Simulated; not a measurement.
# RPA@PBE0/def2-SVP (core potential) run of AlSnSiH7 (SMILES [SiH3][AlH][SnH3])

Aim: the energy change on altering one bond length of AlSnSiH7 at RPA@PBE0/def2-SVP (core potential), from 2 runs. 

Program for the calculation: unnamed code.

44 further runs of the same task are left out: 44 set aside as unsound or not needed.

## Step 1: The molecule

The species is AlSnSiH7 (10 atoms), meant as a singlet with charge 0. SMILES: `[SiH3][AlH][SnH3]`. The shape is that of a PBE0-D4/def2-TZVP optimisation.

Bond lengths: Si1–Al2 2.456 Å, Al2–Sn3 2.662 Å, Si1–H4 1.492 Å, Si1–H5 1.489 Å, Si1–H6 1.492 Å, Al2–H7 1.590 Å, Sn3–H8 1.713 Å, Sn3–H9 1.712 Å, Sn3–H10 1.713 Å. Some angles: Si1–Al2–Sn3 119.8°, Si1–Al2–H7 121.6°, Sn3–Al2–H7 118.6°, Al2–Si1–H4 109.8°, Al2–Si1–H5 114.3°, Al2–Si1–H6 109.8°, Al2–Sn3–H8 112.0°, Al2–Sn3–H9 113.4°, Al2–Sn3–H10 111.9°, H4–Si1–H5 107.9°.

## Step 2: The energy at RPA@PBE0/def2-SVP (core potential)

job.yaml reads:

```yaml
crystal:
  periodic: [false, false, false]
  atoms:
    - {symbol: Si, position_ang: [-1.727600, 1.016900, -0.987400]}
    - {symbol: Al, position_ang: [0.630900, 0.366100, -0.771800]}
    - {symbol: Sn, position_ang: [1.403800, -1.143700, 1.279600]}
    - {symbol: H, position_ang: [-2.584500, -0.202700, -1.056000]}
    - {symbol: H, position_ang: [-2.025800, 1.852500, -2.183800]}
    - {symbol: H, position_ang: [-2.154500, 1.780100, 0.221500]}
    - {symbol: H, position_ang: [1.723200, 0.824500, -1.833100]}
    - {symbol: H, position_ang: [2.608000, -0.374300, 2.224600]}
    - {symbol: H, position_ang: [0.128400, -1.541500, 2.349800]}
    - {symbol: H, position_ang: [2.081400, -2.629000, 0.759800]}
basis:
  gaussian:
    orbitals: def2-SVP
hamiltonian:
  xc: {name: PBE0}
correlation:
  method: rpa
  frozen_orbitals: {Al: 5, H: 0, Si: 5, Sn: 4}
accuracy: high
```

Command:

```console
$ dft run job.yaml --threads 1 --pin off --max-ram 3480MiB --events-out events.jsonl --progress --plain --runs-dir runs
```

The log of the run:

```text
Warning: RAYON_NUM_THREADS=1 ignored (pool sized by the plan → 1); use --threads N
Functional definition: PBE0
  name "PBE0"
  parameter a = 0.25
  parameter kappa = 0.804
  parameter beta = 0.06672455060314922
  exchange = (1 - a)*pbe_x(kappa = kappa, mu = beta*pi^2/3) + a*exact_x
  correlation = pbe_c(beta = beta)
2236 factors; integrals over basis functions are off by at most 3.6e-8 eV
mean field evaluation 1: about -20407.1280 eV, gradient 1.3e1 eV
mean field evaluation 2: about -20407.2393 eV, gradient 1.2e1 eV
mean field evaluation 4: about -20407.8812 eV, gradient 1.4e0 eV
mean field evaluation 8: about -20407.8911 eV, gradient 1.0e-2 eV
mean field evaluation 16: about -20407.8911 eV, gradient 3.6e-6 eV
mean field -20407.89107708 eV, -749.9761641173 hartree, gradient 3.3e-8 eV, S^2 0.000000; 0 other end points of the search recorded, 0 dependent functions left out
14 core orbitals not correlated: weight in the atoms' cores, before any rotation towards them, 1.000 or more for the frozen orbitals, at most 0.000 for the correlated occupied ones
reference -20355.29981926 eV, -748.0434710402 hartree; 14, 14 occupied and 69, 69 virtual orbitals, 2236 factors
Total energy: -20369.62922620 eV, -748.5700670324 hartree
```

It took 21 s on 1 thread of Intel Xeon Platinum 8259CL at 2.50GHz (Skylake/Cascade Lake), shared host; peak memory 0.49 GiB.

## Step 3: The distorted shape, same level

job.yaml reads:

```yaml
crystal:
  periodic: [false, false, false]
  atoms:
    - {symbol: Si, position_ang: [-2.269693, 2.205168, -0.571550]}
    - {symbol: Al, position_ang: [0.088807, 1.554368, -0.355950]}
    - {symbol: Sn, position_ang: [0.861707, 0.044568, 1.695450]}
    - {symbol: H, position_ang: [-3.126593, 0.985568, -0.640150]}
    - {symbol: H, position_ang: [-2.567893, 3.040768, -1.767950]}
    - {symbol: H, position_ang: [-2.696593, 2.968368, 0.637350]}
    - {symbol: H, position_ang: [1.181107, 2.012768, -1.417250]}
    - {symbol: H, position_ang: [2.065907, 0.813968, 2.640450]}
    - {symbol: H, position_ang: [-0.413693, -0.353232, 2.765650]}
    - {symbol: H, position_ang: [2.081400, -2.629000, 0.759800]}
basis:
  gaussian: {orbitals: def2-SVP}
hamiltonian: {xc: {name: PBE0}}
correlation: {method: rpa, frozen_orbitals: {Al: 5, H: 0, Si: 5, Sn: 4}}
accuracy: high
```

Command:

```console
$ dft run job.yaml --threads 1 --pin off --max-ram 3480MiB --events-out events.jsonl --progress --plain --runs-dir runs
```

The log of the run (excerpt; [...] marks lines left out):

```text
Warning: RAYON_NUM_THREADS=1 ignored (pool sized by the plan → 1); use --threads N
[... 2 set-up lines as earlier in the session ...]
[...]
2198 factors; integrals over basis functions are off by at most 9.3e-9 eV
[...]
mean field -20404.93425627 eV, -749.8675029567 hartree, gradient 4.1e-8 eV, S^2 0.000000; 0 other end points of the search recorded, 0 dependent functions left out; unrestricted orbitals would lower it
[...]
unrestricted determinant -20353.69692164 eV, -747.9845656389 hartree, S^2 0.8751
14 core orbitals not correlated: weight in the atoms' cores, before any rotation towards them, 1.000 or more for the frozen orbitals, at most 0.000 for the correlated occupied ones
reference -20351.76913481 eV, -747.9137207797 hartree; 14, 14 occupied and 69, 69 virtual orbitals, 2198 factors
Total energy: -20366.73945311 eV, -748.4638698300 hartree
```

Wall time 22 s (1 thread of Intel Xeon Platinum 8259CL at 2.50GHz (Skylake/Cascade Lake), shared host); peak memory 0.48 GiB.

## Step 4: Summary of results

Level: RPA@PBE0/def2-SVP (core potential), 14 core orbitals frozen.

| quantity | value |
| --- | --- |
| first shape: total energy | -748.57007 Eh |
| first shape: RPA correlation energy (valence) | -526.6 mEh |
| distorted shape: total energy | -748.46387 Eh |
| distorted shape: RPA correlation energy (valence) | -550.1 mEh |
| energy change with the Sn3–H10 bond stretched from 1.713 to 3.084 Å | 2.890 eV |

**Reading.** One bond (distorted shape) is far stretched, which a spin-restricted single reference describes badly; a broken-symmetry solution may lie lower. With the Sn3–H10 bond stretched from 1.713 to 3.084 Å the energy rises by 2.89 eV (279 kJ/mol). The first shape isn't relaxed at this level, so the change isn't measured from a minimum. A restricted reference can't describe the breaking bond well at this length. The restricted solution (distorted shape) is unstable to spin breaking: an unrestricted one lies lower.
